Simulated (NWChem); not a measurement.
```
          SMILES    formula  geometry optimised at
-  -------------  ---------  ---------------------
A          C=CCN      C3H7N          PBE0/def2-SVP
B  O[Si](O)(F)Br  SiH2O2BrF          PBE0/def2-SVP
C   O[Si](O)(F)I   SiH2O2IF          PBE0/def2-SVP
D          C=CCB      C3H7B          PBE0/def2-SVP
```

Question: Rank by static isotropic polarisability, lowest first, as NWChem gives it at PBE0/def2-SVPD; def2 core potentials past Kr. Flexible species stand in one conformer each, which need not be the lowest.

Answer: A (48.8 bohr³), B (51.7 bohr³), D (53.9 bohr³), C (65.8 bohr³)
